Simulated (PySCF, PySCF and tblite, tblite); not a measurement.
# C6H11NS: conformers and averaged spectra

Aim: find the conformers of C6H11NS (`NCC1=CSCCC1`), weigh them, and average their properties.

Programs: PySCF 2.14.0 with density-fitted response routines of our own, and tblite 0.8.0. All values are computed, except where a source is named. Atoms count from 0 throughout.

## Step 1: The molecule as given

19 atoms, charge 0, multiplicity 1; geometry from: MMFF94s geometry.

Bonds of the start (Å): C1–C2 1.50, C1–H10 1.09, C1–H11 1.10, C2–C3 1.34, C2–C7 1.52, C3–H12 1.09, C3–S4 1.73, C5–C6 1.52, C5–H13 1.09, C5–H14 1.09, C6–C7 1.53, C6–H15 1.11, C6–H16 1.09, C7–H17 1.08, C7–H18 1.10, N0–C1 1.46, N0–H8 1.02, N0–H9 1.02, S4–C5 1.82.

## Step 2: GFN2-xTB relaxation, conformer 1

Job settings and geometry (Å):

```
{"job": {"xc": "GFN2-xTB", "basis": "xTB", "kind": "relax"}, "charge": 0, "multiplicity": 1}
N      2.836500     0.021300     0.461200
C      1.908500    -0.707100    -0.406700
C      0.482600    -0.502700     0.007700
C     -0.207800    -1.485300     0.595600
S     -1.867200    -1.422600     1.080700
C     -2.455400    -0.019300     0.085900
C     -1.491500     1.153800     0.218600
C     -0.113000     0.845500    -0.368000
H      2.653900    -0.232000     1.434100
H      2.644000     1.021300     0.391900
H      2.054700    -0.403900    -1.440100
H      2.178300    -1.776800    -0.355800
H      0.294500    -2.425800     0.844900
H     -3.439100     0.264700     0.448000
H     -2.556600    -0.315900    -0.956200
H     -1.389400     1.440000     1.288900
H     -1.909500     2.027000    -0.289800
H      0.558300     1.642500    -0.073900
H     -0.191900     0.884500    -1.461100
```

The run is started by

```sh
> OMP_NUM_THREADS=1 python ens_run.py task.json out
```

This one command runs the whole study; its stages follow in the order run.

Standard output:

```text
step      E/eV     max force
  0    -669.23843    0.937
  1    -669.27694    0.508
  2    -669.28593    0.375
  3    -669.29551    0.312
  4    -669.30457    0.239
  5    -669.30954    0.164
  6    -669.31242    0.117
  7    -669.31421    0.089
  8    -669.31584    0.096
  9    -669.31729    0.097
 10    -669.31854    0.117
 11    -669.31967    0.097
 12    -669.32070    0.092
 13    -669.32153    0.067
 14    -669.32218    0.073
 15    -669.32283    0.092
 16    -669.32372    0.093
 17    -669.32484    0.091
 18    -669.32604    0.091
 19    -669.32721    0.087
 20    -669.32834    0.081
 21    -669.32941    0.080
 22    -669.33024    0.064
 23    -669.33077    0.049
 24    -669.33122    0.048
 25    -669.33170    0.052
 26    -669.33214    0.051
 27    -669.33242    0.034
 28    -669.33242    0.034
 29    -669.33252    0.030
 30    -669.33276    0.032
 31    -669.33286    0.038
 32    -669.33309    0.035
 33    -669.33324    0.032
 34    -669.33339    0.030
 35    -669.33357    0.037
 36    -669.33380    0.036
 37    -669.33403    0.032
 38    -669.33426    0.033
 39    -669.33453    0.041
 40    -669.33488    0.047
 41    -669.33530    0.048
 42    -669.33574    0.042
 43    -669.33618    0.054
 44    -669.33668    0.063
 45    -669.33732    0.071
 46    -669.33800    0.055
 47    -669.33857    0.047
 48    -669.33901    0.041
 49    -669.33939    0.045
 50    -669.33979    0.047
 51    -669.34014    0.037
 52    -669.34040    0.037
 53    -669.34062    0.038
 54    -669.34085    0.038
 55    -669.34108    0.040
 56    -669.34131    0.035
 57    -669.34155    0.036
 58    -669.34181    0.036
 59    -669.34210    0.040
 60    -669.34233    0.033
 61    -669.34249    0.031
 62    -669.34260    0.025
 63    -669.34274    0.030
 64    -669.34292    0.035
 65    -669.34310    0.027
 66    -669.34324    0.022
 67    -669.34335    0.023
 68    -669.34345    0.023
 69    -669.34353    0.018
 70    -669.34357    0.016
 71    -669.34359    0.014
 72    -669.34361    0.009
 73    -669.34363    0.009
 74    -669.34364    0.011
 75    -669.34365    0.011
 76    -669.34366    0.010
 77    -669.34367    0.009
 78    -669.34368    0.007
 79    -669.34369    0.008
 80    -669.34370    0.007
 81    -669.34371    0.008
 82    -669.34372    0.006
 83    -669.34373    0.006
 84    -669.34373    0.005
 85    -669.34373    0.005
 86    -669.34374    0.005
 87    -669.34374    0.005
 88    -669.34375    0.006
 89    -669.34375    0.005
 90    -669.34375    0.006
 91    -669.34376    0.006
 92    -669.34377    0.007
 93    -669.34378    0.009
 94    -669.34379    0.009
 95    -669.34380    0.013
 96    -669.34382    0.014
 97    -669.34385    0.012
 98    -669.34387    0.011
 99    -669.34389    0.012
100    -669.34391    0.013
101    -669.34394    0.016
102    -669.34397    0.012
103    -669.34398    0.010
104    -669.34399    0.009
105    -669.34400    0.005
106    -669.34401    0.004
```

Wall time 0.61 s (1 thread of Arm Neoverse V2, shared host).

The energy fell by 0.106 eV, and the atoms moved 0.19 Å (root mean square).

**GFN2-xTB relaxation, conformer 2**

Job settings and geometry (Å):

```
{"job": {"xc": "GFN2-xTB", "basis": "xTB", "kind": "relax"}, "charge": 0, "multiplicity": 1}
N     -2.938700     0.854500     0.137500
C     -2.022600    -0.197100    -0.227200
C     -0.537900     0.079900     0.027300
C     -0.078900     1.234900     0.549000
S      1.585900     1.598400     0.833400
C      2.398300     0.370000    -0.222400
C      1.800900    -0.996200     0.019600
C      0.345900    -1.060900    -0.412800
H     -2.860000     1.064800     1.131700
H     -2.723000     1.702700    -0.373600
H     -2.303900    -1.101500     0.342000
H     -2.165600    -0.434100    -1.278000
H     -0.767500     2.012000     0.876300
H      3.473700     0.361300     0.024300
H      2.304400     0.670900    -1.269300
H      1.882500    -1.271900     1.095600
H      2.372200    -1.748700    -0.530600
H     -0.078700    -2.015400    -0.044600
H      0.303400    -1.114300    -1.507300
```

Standard output:

```text
step      E/eV     max force
  0    -669.24639    1.667
  1    -669.29071    1.045
  2    -669.30175    0.410
  3    -669.30751    0.286
  4    -669.31646    0.155
  5    -669.31949    0.127
  6    -669.32181    0.100
  7    -669.32266    0.087
  8    -669.32382    0.073
  9    -669.32485    0.077
 10    -669.32576    0.064
 11    -669.32649    0.092
 12    -669.32724    0.094
 13    -669.32803    0.080
 14    -669.32880    0.082
 15    -669.32955    0.074
 16    -669.33041    0.093
 17    -669.33135    0.086
 18    -669.33221    0.064
 19    -669.33292    0.066
 20    -669.33359    0.057
 21    -669.33432    0.071
 22    -669.33501    0.054
 23    -669.33547    0.041
 24    -669.33576    0.049
 25    -669.33604    0.052
 26    -669.33634    0.045
 27    -669.33657    0.031
 28    -669.33657    0.031
 29    -669.33666    0.023
 30    -669.33681    0.027
 31    -669.33687    0.029
 32    -669.33699    0.029
 33    -669.33714    0.028
 34    -669.33729    0.037
 35    -669.33748    0.039
 36    -669.33765    0.033
 37    -669.33779    0.032
 38    -669.33791    0.030
 39    -669.33805    0.042
 40    -669.33823    0.041
 41    -669.33843    0.033
 42    -669.33865    0.040
 43    -669.33890    0.039
 44    -669.33919    0.042
 45    -669.33947    0.039
 46    -669.33972    0.031
 47    -669.33993    0.031
 48    -669.34015    0.039
 49    -669.34037    0.033
 50    -669.34058    0.031
 51    -669.34076    0.031
 52    -669.34095    0.043
 53    -669.34116    0.044
 54    -669.34139    0.040
 55    -669.34158    0.038
 56    -669.34174    0.036
 57    -669.34188    0.038
 58    -669.34200    0.029
 59    -669.34210    0.024
 60    -669.34217    0.021
 61    -669.34222    0.017
 62    -669.34228    0.020
 63    -669.34236    0.025
 64    -669.34244    0.027
 65    -669.34251    0.020
 66    -669.34256    0.018
 67    -669.34260    0.016
 68    -669.34264    0.013
 69    -669.34266    0.010
 70    -669.34268    0.010
 71    -669.34269    0.008
 72    -669.34270    0.007
 73    -669.34271    0.007
 74    -669.34272    0.005
 75    -669.34272    0.005
 76    -669.34273    0.005
 77    -669.34273    0.009
 78    -669.34274    0.008
 79    -669.34275    0.004
 80    -669.34275    0.004
 81    -669.34275    0.005
 82    -669.34276    0.004
 83    -669.34276    0.003
```

Wall time 0.47 s (1 thread of Arm Neoverse V2, shared host).

The energy fell by 0.096 eV, and the atoms moved 0.13 Å (root mean square).

## Step 3: GFN2-xTB relaxation, conformer 3

Job settings and geometry (Å):

```
{"job": {"xc": "GFN2-xTB", "basis": "xTB", "kind": "relax"}, "charge": 0, "multiplicity": 1}
N     -2.656800    -0.062900    -0.959200
C     -2.039300    -0.380300     0.301800
C     -0.519000    -0.403200     0.205700
C      0.141300    -1.551200     0.325200
S      1.855400    -1.737700     0.252500
C      2.341200    -0.154600    -0.488200
C      1.635100     0.995300     0.205900
C      0.130800     0.951400    -0.013900
H     -2.382400     0.869000    -1.254000
H     -2.335100    -0.706700    -1.667700
H     -2.346300     0.340900     1.069100
H     -2.421500    -1.358300     0.649400
H     -0.413400    -2.477900     0.524500
H      2.125400    -0.163500    -1.560300
H      3.426500    -0.037100    -0.373200
H      2.017600     1.946000    -0.160700
H      1.853700     0.985600     1.288900
H     -0.084500     1.262600    -1.046700
H     -0.338200     1.691900     0.650500
```

Standard output:

```text
step      E/eV     max force
  0    -669.23385    0.864
  1    -669.27482    0.405
  2    -669.28760    0.306
  3    -669.29809    0.330
  4    -669.30617    0.206
  5    -669.31101    0.161
  6    -669.31352    0.143
  7    -669.31511    0.121
  8    -669.31629    0.090
  9    -669.31720    0.068
 10    -669.31795    0.074
 11    -669.31881    0.093
 12    -669.31972    0.107
 13    -669.32061    0.075
 14    -669.32151    0.078
 15    -669.32256    0.107
 16    -669.32381    0.103
 17    -669.32500    0.098
 18    -669.32584    0.074
 19    -669.32643    0.067
 20    -669.32696    0.050
 21    -669.32745    0.061
 22    -669.32782    0.038
 23    -669.32782    0.038
 24    -669.32796    0.033
 25    -669.32825    0.030
 26    -669.32835    0.035
 27    -669.32862    0.034
 28    -669.32879    0.032
 29    -669.32900    0.031
 30    -669.32923    0.043
 31    -669.32949    0.043
 32    -669.32970    0.033
 33    -669.32988    0.040
 34    -669.33007    0.037
 35    -669.33030    0.037
 36    -669.33051    0.037
 37    -669.33067    0.033
 38    -669.33082    0.032
 39    -669.33102    0.036
 40    -669.33131    0.044
 41    -669.33166    0.042
 42    -669.33200    0.040
 43    -669.33233    0.039
 44    -669.33268    0.041
 45    -669.33309    0.054
 46    -669.33352    0.065
 47    -669.33387    0.058
 48    -669.33416    0.040
 49    -669.33442    0.038
 50    -669.33462    0.044
 51    -669.33478    0.043
 52    -669.33494    0.039
 53    -669.33514    0.035
 54    -669.33537    0.042
 55    -669.33558    0.036
 56    -669.33574    0.028
 57    -669.33587    0.030
 58    -669.33597    0.029
 59    -669.33606    0.019
 60    -669.33613    0.018
 61    -669.33619    0.020
 62    -669.33626    0.022
 63    -669.33633    0.018
 64    -669.33638    0.016
 65    -669.33641    0.015
 66    -669.33645    0.016
 67    -669.33649    0.018
 68    -669.33653    0.016
 69    -669.33657    0.012
 70    -669.33661    0.013
 71    -669.33665    0.016
 72    -669.33669    0.017
 73    -669.33672    0.012
 74    -669.33674    0.007
 75    -669.33675    0.007
 76    -669.33675    0.005
 77    -669.33675    0.004
 78    -669.33676    0.004
```

Run time: 0.45 s. Hardware: 1 thread of Arm Neoverse V2, shared host.

The energy fell by 0.103 eV, and the atoms moved 0.15 Å (root mean square).

**GFN2-xTB relaxation, conformer 4**

Job settings and geometry (Å):

```
{"job": {"xc": "GFN2-xTB", "basis": "xTB", "kind": "relax"}, "charge": 0, "multiplicity": 1}
N      2.552000     0.217500     0.955400
C      1.990500    -0.178100    -0.340000
C      0.504500    -0.331600    -0.256800
C     -0.074600    -1.525200    -0.454500
S     -1.772700    -1.844800    -0.436400
C     -2.440400    -0.173600    -0.668700
C     -1.755600     0.797800     0.281400
C     -0.262800     0.961600    -0.020600
H      2.347300    -0.509800     1.643100
H      3.554000     0.267100     0.890400
H      2.247700     0.567200    -1.087600
H      2.471000    -1.120700    -0.641500
H      0.549300    -2.403500    -0.597800
H     -3.507100    -0.203100    -0.470300
H     -2.301600     0.147200    -1.705300
H     -1.890800     0.465700     1.336300
H     -2.239500     1.779300     0.215200
H      0.179800     1.510600     0.803900
H     -0.160900     1.585700    -0.914400
```

Standard output:

```text
step      E/eV     max force
  0    -669.20252    1.194
  1    -669.24682    0.690
  2    -669.26108    0.377
  3    -669.27339    0.269
  4    -669.28522    0.237
  5    -669.29262    0.204
  6    -669.29722    0.121
  7    -669.29936    0.116
  8    -669.30118    0.099
  9    -669.30287    0.110
 10    -669.30428    0.117
 11    -669.30543    0.087
 12    -669.30659    0.087
 13    -669.30787    0.099
 14    -669.30925    0.119
 15    -669.31072    0.113
 16    -669.31225    0.090
 17    -669.31373    0.089
 18    -669.31495    0.076
 19    -669.31585    0.077
 20    -669.31656    0.054
 21    -669.31723    0.072
 22    -669.31785    0.053
 23    -669.31838    0.047
 24    -669.31881    0.042
 25    -669.31917    0.051
 26    -669.31949    0.054
 27    -669.31977    0.043
 28    -669.32003    0.034
 29    -669.32003    0.034
 30    -669.32016    0.030
 31    -669.32043    0.025
 32    -669.32052    0.026
 33    -669.32080    0.029
 34    -669.32100    0.041
 35    -669.32127    0.041
 36    -669.32152    0.044
 37    -669.32180    0.044
 38    -669.32208    0.042
 39    -669.32239    0.045
 40    -669.32272    0.037
 41    -669.32306    0.049
 42    -669.32337    0.046
 43    -669.32367    0.050
 44    -669.32395    0.046
 45    -669.32422    0.044
 46    -669.32453    0.053
 47    -669.32488    0.052
 48    -669.32525    0.044
 49    -669.32557    0.042
 50    -669.32585    0.039
 51    -669.32615    0.042
 52    -669.32652    0.050
 53    -669.32691    0.049
 54    -669.32722    0.043
 55    -669.32747    0.037
 56    -669.32775    0.050
 57    -669.32813    0.057
 58    -669.32852    0.055
 59    -669.32880    0.033
 60    -669.32895    0.026
 61    -669.32907    0.030
 62    -669.32917    0.024
 63    -669.32927    0.017
 64    -669.32934    0.022
 65    -669.32940    0.028
 66    -669.32946    0.027
 67    -669.32953    0.020
 68    -669.32959    0.018
 69    -669.32964    0.017
 70    -669.32970    0.022
 71    -669.32976    0.022
 72    -669.32981    0.017
 73    -669.32986    0.015
 74    -669.32989    0.012
 75    -669.32991    0.010
 76    -669.32992    0.009
 77    -669.32993    0.006
 78    -669.32993    0.005
 79    -669.32994    0.005
 80    -669.32994    0.005
 81    -669.32994    0.003
```

Run time: 0.47 s. Hardware: 1 thread of Arm Neoverse V2, shared host.

Gain 0.127 eV; displacement 0.17 Å root mean square.

## Step 4: GFN2-xTB relaxation, conformer 5

Job settings and geometry (Å):

```
{"job": {"xc": "GFN2-xTB", "basis": "xTB", "kind": "relax"}, "charge": 0, "multiplicity": 1}
N      2.408500     1.152200     0.226100
C      2.018900    -0.164000    -0.258100
C      0.546300    -0.257500    -0.485700
C      0.064900    -0.491800    -1.733400
S     -1.604100    -0.626700    -2.140700
C     -2.400700     0.104500    -0.695200
C     -1.792500    -0.462000     0.574500
C     -0.320400    -0.065100     0.743900
H      2.200400     1.833200    -0.501900
H      3.404600     1.183200     0.367700
H      2.589500    -0.396000    -1.159600
H      2.309300    -0.921200     0.498700
H      0.756800    -0.637000    -2.537900
H     -3.461500    -0.121900    -0.738300
H     -2.288600     1.203200    -0.723300
H     -1.894100    -1.557500     0.603800
H     -2.354400    -0.092800     1.447800
H      0.088500    -0.660800     1.568900
H     -0.281300     0.987400     1.047700
```

Standard output:

```text
step      E/eV     max force
  0    -669.17956    2.205
  1    -669.23081    1.648
  2    -669.25516    0.349
  3    -669.26444    0.286
  4    -669.27634    0.363
  5    -669.28380    0.271
  6    -669.28936    0.119
  7    -669.29153    0.104
  8    -669.29304    0.095
  9    -669.29434    0.071
 10    -669.29539    0.077
 11    -669.29622    0.072
 12    -669.29708    0.083
 13    -669.29805    0.093
 14    -669.29910    0.090
 15    -669.30015    0.091
 16    -669.30125    0.070
 17    -669.30240    0.078
 18    -669.30345    0.078
 19    -669.30426    0.075
 20    -669.30489    0.057
 21    -669.30546    0.062
 22    -669.30596    0.052
 23    -669.30635    0.044
 24    -669.30664    0.034
 25    -669.30664    0.034
 26    -669.30676    0.030
 27    -669.30701    0.037
 28    -669.30709    0.038
 29    -669.30722    0.043
 30    -669.30736    0.032
 31    -669.30743    0.025
 32    -669.30751    0.020
 33    -669.30756    0.022
 34    -669.30761    0.020
 35    -669.30766    0.018
 36    -669.30769    0.017
 37    -669.30771    0.015
 38    -669.30774    0.012
 39    -669.30777    0.013
 40    -669.30780    0.016
 41    -669.30783    0.017
 42    -669.30787    0.015
 43    -669.30792    0.020
 44    -669.30798    0.019
 45    -669.30804    0.021
 46    -669.30808    0.022
 47    -669.30813    0.020
 48    -669.30818    0.020
 49    -669.30822    0.018
 50    -669.30826    0.014
 51    -669.30828    0.014
 52    -669.30830    0.012
 53    -669.30832    0.010
 54    -669.30833    0.010
 55    -669.30835    0.012
 56    -669.30837    0.014
 57    -669.30839    0.014
 58    -669.30843    0.015
 59    -669.30847    0.013
 60    -669.30851    0.024
 61    -669.30856    0.023
 62    -669.30859    0.013
 63    -669.30861    0.010
 64    -669.30863    0.012
 65    -669.30865    0.018
 66    -669.30868    0.016
 67    -669.30870    0.011
 68    -669.30871    0.013
 69    -669.30873    0.012
 70    -669.30875    0.017
 71    -669.30879    0.017
 72    -669.30882    0.011
 73    -669.30884    0.008
 74    -669.30885    0.008
 75    -669.30885    0.009
 76    -669.30886    0.006
 77    -669.30887    0.005
 78    -669.30887    0.004
 79    -669.30887    0.005
 80    -669.30888    0.005
 81    -669.30888    0.004
 82    -669.30888    0.005
 83    -669.30888    0.004
 84    -669.30889    0.004
 85    -669.30889    0.005
 86    -669.30889    0.005
 87    -669.30890    0.005
 88    -669.30890    0.004
```

It took 0.52 s on 1 thread of Arm Neoverse V2, shared host.

The energy fell by 0.129 eV, and the atoms moved 0.09 Å (root mean square).

**GFN2-xTB relaxation, conformer 6**

Job settings and geometry (Å):

```
{"job": {"xc": "GFN2-xTB", "basis": "xTB", "kind": "relax"}, "charge": 0, "multiplicity": 1}
N      2.999000     0.248100    -0.068000
C      1.854800    -0.635300     0.144100
C      0.510100     0.027600     0.149100
C      0.319500     1.336900    -0.171100
S     -1.203100     2.143300    -0.199900
C     -2.352300     0.747200    -0.299100
C     -1.988600    -0.280500     0.752800
C     -0.619600    -0.915300     0.498700
H      3.849000    -0.306300    -0.113200
H      3.092500     0.851400     0.753500
H      1.867100    -1.411500    -0.628000
H      2.004400    -1.149700     1.116300
H      1.171400     1.950700    -0.404500
H     -2.313400     0.311500    -1.303800
H     -3.364700     1.131400    -0.124700
H     -2.753400    -1.071800     0.778300
H     -2.004100     0.172400     1.760000
H     -0.726500    -1.645800    -0.328200
H     -0.352000    -1.494900     1.391800
```

Standard output:

```text
step      E/eV     max force
  0    -669.12483    2.338
  1    -669.17213    1.833
  2    -669.19729    0.355
  3    -669.20512    0.298
  4    -669.21874    0.373
  5    -669.22554    0.304
  6    -669.23194    0.143
  7    -669.23454    0.113
  8    -669.23690    0.122
  9    -669.23906    0.112
 10    -669.24087    0.125
 11    -669.24230    0.115
 12    -669.24388    0.141
 13    -669.24582    0.162
 14    -669.24791    0.119
 15    -669.24976    0.110
 16    -669.25133    0.086
 17    -669.25276    0.110
 18    -669.25395    0.101
 19    -669.25479    0.057
 20    -669.25543    0.050
 21    -669.25609    0.064
 22    -669.25677    0.078
 23    -669.25736    0.059
 24    -669.25778    0.045
 25    -669.25812    0.056
 26    -669.25841    0.049
 27    -669.25864    0.040
 28    -669.25864    0.040
 29    -669.25873    0.030
 30    -669.25889    0.022
 31    -669.25894    0.024
 32    -669.25911    0.030
 33    -669.25922    0.031
 34    -669.25936    0.028
 35    -669.25951    0.032
 36    -669.25971    0.034
 37    -669.25992    0.033
 38    -669.26014    0.035
 39    -669.26037    0.037
 40    -669.26061    0.048
 41    -669.26085    0.042
 42    -669.26107    0.041
 43    -669.26127    0.033
 44    -669.26145    0.038
 45    -669.26165    0.040
 46    -669.26186    0.030
 47    -669.26209    0.040
 48    -669.26232    0.045
 49    -669.26254    0.042
 50    -669.26277    0.036
 51    -669.26302    0.041
 52    -669.26328    0.044
 53    -669.26354    0.034
 54    -669.26378    0.035
 55    -669.26403    0.037
 56    -669.26431    0.047
 57    -669.26463    0.043
 58    -669.26489    0.028
 59    -669.26507    0.028
 60    -669.26520    0.026
 61    -669.26535    0.031
 62    -669.26550    0.028
 63    -669.26562    0.024
 64    -669.26570    0.021
 65    -669.26576    0.016
 66    -669.26582    0.018
 67    -669.26589    0.020
 68    -669.26596    0.020
 69    -669.26603    0.018
 70    -669.26609    0.019
 71    -669.26617    0.020
 72    -669.26625    0.022
 73    -669.26630    0.015
 74    -669.26634    0.013
 75    -669.26637    0.011
 76    -669.26639    0.013
 77    -669.26641    0.010
 78    -669.26643    0.007
 79    -669.26644    0.009
 80    -669.26645    0.009
 81    -669.26647    0.010
 82    -669.26648    0.006
 83    -669.26649    0.006
 84    -669.26649    0.008
 85    -669.26651    0.009
 86    -669.26652    0.010
 87    -669.26653    0.009
 88    -669.26654    0.006
 89    -669.26655    0.007
 90    -669.26656    0.009
 91    -669.26657    0.007
 92    -669.26658    0.008
 93    -669.26659    0.009
 94    -669.26660    0.010
 95    -669.26661    0.011
 96    -669.26662    0.009
 97    -669.26663    0.008
 98    -669.26664    0.008
 99    -669.26665    0.007
100    -669.26666    0.007
101    -669.26667    0.005
102    -669.26667    0.005
103    -669.26668    0.006
104    -669.26669    0.008
105    -669.26670    0.009
106    -669.26671    0.008
107    -669.26672    0.009
108    -669.26674    0.008
109    -669.26675    0.011
110    -669.26677    0.010
111    -669.26678    0.009
112    -669.26679    0.008
113    -669.26680    0.008
114    -669.26682    0.010
115    -669.26683    0.007
116    -669.26684    0.008
117    -669.26685    0.008
118    -669.26686    0.007
119    -669.26687    0.006
120    -669.26688    0.007
121    -669.26689    0.007
122    -669.26689    0.009
123    -669.26690    0.008
124    -669.26691    0.004
125    -669.26691    0.003
```

Wall time 0.7 s (1 thread of Arm Neoverse V2, shared host).

Relaxing gained 0.142 eV and moved the atoms by 0.17 Å on average (rms).

(Continued in part 2 of 4.)
